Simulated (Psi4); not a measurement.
# TiH4O4 (SMILES O[Ti](O)(O)O): HF/STO-3G, part 2 of 2

Psi4 1.11.

## (3) The distorted shape: a single-point energy at HF/STO-3G

File h4o4ti.xyz:

```xyz
9
H4O4Ti
O     -0.187912     1.902563    -1.909093
Ti     0.000070     0.000090    -0.000050
O      1.651710    -0.715310    -0.066120
O     -1.235630    -1.279200    -0.283830
O     -0.290490     0.726280     1.622320
H     -0.876132     2.048123    -2.559273
H      2.270980    -0.885970     0.644480
H     -1.123140    -2.176250    -0.600550
H     -0.334770     1.648010     1.879390
```

File run.py:

```python
import psi4

psi4.set_memory(2200000000)
psi4.set_num_threads(1)
psi4.set_output_file('output.dat', False)

with open('h4o4ti.xyz') as f:
    atoms = ''.join(f.readlines()[2:])
mol = psi4.geometry('0 1\n' + atoms + 'symmetry c1')

psi4.set_options({
    'puream': True,
    'e_convergence': 1e-09,
    'd_convergence': 1e-08,
    'scf_type': 'pk',
})

e = psi4.energy('scf/STO-3G')
print('E =', round(e, 9))
```

Run with:

```console
$ python run.py
```

output.dat:

```text
Psi4 1.11 release

   => Loading Basis Set <=

    Name: STO-3G
    Role: ORBITAL
    Keyword: BASIS

         ---------------------------------------------------------
                                   SCF
                              RHF Reference
                        1 Threads,   2098 MiB Core
         ---------------------------------------------------------

  ==> Geometry <==

    Molecular point group: c1
    Full point group: C1

    Geometry (in Angstrom), charge = 0, multiplicity = 1:

       Center              X                  Y                   Z               Mass
    ------------   -----------------  -----------------  -----------------  -----------------
         O           -0.178796406718     1.809518905712    -1.815718048045    15.994914619570
         TI           0.009185593282    -0.092954094288     0.093324951955    47.947941980000
         O            1.660825593282    -0.808354094288     0.027254951955    15.994914619570
         O           -1.226514406718    -1.372244094288    -0.190455048045    15.994914619570
         O           -0.281374406718     0.633235905712     1.715694951955    15.994914619570
         H           -0.867016406718     1.955078905712    -2.465898048045     1.007825032230
         H            2.280095593282    -0.979014094288     0.737854951955     1.007825032230
         H           -1.114024406718    -2.269294094288    -0.507175048045     1.007825032230
         H           -0.325654406718     1.554965905712     1.972764951955     1.007825032230

  Running in c1 symmetry.

  Rotational constants: A =      0.10848  B =      0.07591  C =      0.07493 [cm^-1]
  Rotational constants: A =   3252.17566  B =   2275.74559  C =   2246.45461 [MHz]
  Nuclear repulsion =  300.392787300649843

  Charge       = 0
  Multiplicity = 1
  Electrons    = 58
  Nalpha       = 29
  Nbeta        = 29

  ==> Algorithm <==

  SCF Algorithm Type is PK.
  DIIS enabled.
  MOM disabled.
  Fractional occupation disabled.
  Guess Type is SAD.
  Energy threshold   = 1.00e-09
  Density threshold  = 1.00e-08
  Integral threshold = 1.00e-12

  ==> Primary Basis <==

  Basis Set: STO-3G
    Blend: STO-3G
    Number of shells: 24
    Number of basis functions: 42
    Number of Cartesian functions: 43
    Spherical Harmonics?: true
    Max angular momentum: 2

  ==> Integral Setup <==

  Using in-core PK algorithm.
   Calculation information:
      Number of atoms:                   9
      Number of AO shells:              24
      Number of primitives:             72
      Number of atomic orbitals:        43
      Number of basis functions:        42

      Integral cutoff                 1.00e-12
      Number of threads:                 1

  Performing in-core PK
  Using 816312 doubles for integral storage.
  We computed 38788 shell quartets total.
  Whereas there are 45150 unique shell quartets.

  ==> DiskJK: Disk-Based J/K Matrices <==

    J tasked:                  Yes
    K tasked:                  Yes
    wK tasked:                  No
    Memory [MiB]:             1573
    Schwarz Cutoff:          1E-12

  Minimum eigenvalue in the overlap matrix is 2.7773894377E-01.
  Reciprocal condition number of the overlap matrix is 1.3529671691E-01.
    Using symmetric orthogonalization.

  ==> Pre-Iterations <==

  SCF Guess: Superposition of Atomic Densities via on-the-fly atomic UHF (no occupation information).

   -------------------------
    Irrep   Nso     Nmo
   -------------------------
     A         42      42
   -------------------------
    Total      42      42
   -------------------------

  ==> Iterations <==

                        Total Energy        Delta E     RMS |[F,P]|

   @RHF iter SAD: -1133.65646506059488   -1.13366e+03   0.00000e+00
   @RHF iter   1: -1137.16474614727349   -3.50828e+00   1.65348e-02 DIIS/ADIIS
   @RHF iter   2: -1137.07008396731499    9.46622e-02   2.19294e-02 DIIS/ADIIS
   @RHF iter   3: -1137.57478655685668   -5.04703e-01   2.25211e-03 DIIS/ADIIS
   @RHF iter   4: -1137.58543675053488   -1.06502e-02   7.49815e-04 DIIS/ADIIS
   @RHF iter   5: -1137.58713885462407   -1.70210e-03   3.15226e-04 DIIS/ADIIS
   @RHF iter   6: -1137.58760110820845   -4.62254e-04   9.12442e-05 DIIS
   @RHF iter   7: -1137.58762151911469   -2.04109e-05   1.72439e-05 DIIS
   @RHF iter   8: -1137.58762303871413   -1.51960e-06   6.59361e-06 DIIS
   @RHF iter   9: -1137.58762323978135   -2.01067e-07   2.24910e-06 DIIS
   @RHF iter  10: -1137.58762326299620   -2.32149e-08   8.39277e-07 DIIS
   @RHF iter  11: -1137.58762326790747   -4.91127e-09   3.73430e-07 DIIS
   @RHF iter  12: -1137.58762326922761   -1.32013e-09   1.58903e-07 DIIS
   @RHF iter  13: -1137.58762326946589   -2.38288e-10   3.30419e-08 DIIS
   @RHF iter  14: -1137.58762326947294   -7.04858e-12   6.66300e-09 DIIS
  Energy and wave function converged.

  ==> Post-Iterations <==

    Orbital Energies [Eh]
    ---------------------

    Doubly Occupied:

       1A   -181.699063     2A    -21.479651     3A    -20.249230
       4A    -20.242771     5A    -20.242500     6A    -20.037703
       7A    -18.064295     8A    -18.064135     9A    -18.063781
      10A     -3.069486    11A     -2.010365    12A     -2.009272
      13A     -2.000806    14A     -1.240697    15A     -1.230741
      16A     -1.227218    17A     -1.067544    18A     -0.597674
      19A     -0.590103    20A     -0.584260    21A     -0.439516
      22A     -0.434726    23A     -0.426595    24A     -0.405033
      25A     -0.396565    26A     -0.388715    27A     -0.375840
      28A     -0.242701    29A     -0.192494

    Virtual:

      30A      0.249442    31A      0.282910    32A      0.297061
      33A      0.324999    34A      0.333651    35A      0.361802
      36A      0.508739    37A      0.595408    38A      0.599373
      39A      0.761800    40A      0.806270    41A      0.850179
      42A      0.856006

    Final Occupation by Irrep:
              A
    DOCC [    29 ]
    NA   [    29 ]
    NB   [    29 ]

  @RHF Final Energy: -1137.58762326947294

   => Energetics <=

    Nuclear Repulsion Energy =            300.3927873006498430
    One-Electron Energy =               -2161.8138640256611325
    Two-Electron Energy =                 723.8334534555383470
    Total Energy =                      -1137.5876232694729424

Computation Completed

Properties will be evaluated at   0.000000,   0.000000,   0.000000 [a0]

Properties computed using the SCF density matrix

 Multipole Moments:

 ------------------------------------------------------------------------------------
     Multipole            Electronic (a.u.)      Nuclear  (a.u.)        Total (a.u.)
 ------------------------------------------------------------------------------------

 L = 1.  Multiply by 2.5417464519 to convert [e a0] to [Debye]
 Dipole X            :          0.2992505           -0.0593253            0.2399252
 Dipole Y            :         -1.5399787            0.5933731           -0.9466056
 Dipole Z            :          1.6285873           -0.5954334            1.0331539
 Magnitude           :                                                    1.4216305

 ------------------------------------------------------------------------------------

	total time  =          1 seconds =       0.02 minutes
```

Standard output:

```text
E = -1137.587623269
```

Run time: 1.9 s. Hardware: 1 thread of Intel Xeon Platinum 8375C at 2.90GHz (Ice Lake), shared host; peak memory 0.2 GiB.

## (4) What came out

This closing draws on all 2 parts.

Level: HF/STO-3G.

```
                                                          quantity           value
                                         first shape: total energy  -1137.80739 Eh
                                        first shape: dipole moment          0.00 D
                                          first shape: HOMO energy        -9.24 eV
                                          first shape: LUMO energy        10.01 eV
                                        first shape: HOMO–LUMO gap        19.25 eV
                             first shape: largest force on an atom      2.725 eV/Å
                                     distorted shape: total energy  -1137.58762 Eh
                                    distorted shape: dipole moment          3.61 D
                                      distorted shape: HOMO energy        -5.24 eV
                                      distorted shape: LUMO energy         6.79 eV
                                    distorted shape: HOMO–LUMO gap        12.03 eV
energy change with the O1–Ti2 bond stretched from 1.801 to 2.702 Å        5.980 eV
```

**Reading.** With the O1–Ti2 bond stretched from 1.801 to 2.702 Å the energy rises by 5.98 eV (577 kJ/mol). The first shape isn't relaxed at this level, so the change isn't measured from a minimum. The minimal basis adds a large error of its own. The largest force (first shape) is 2.73 eV/Å: the shape isn't a stationary point for this species at this level.
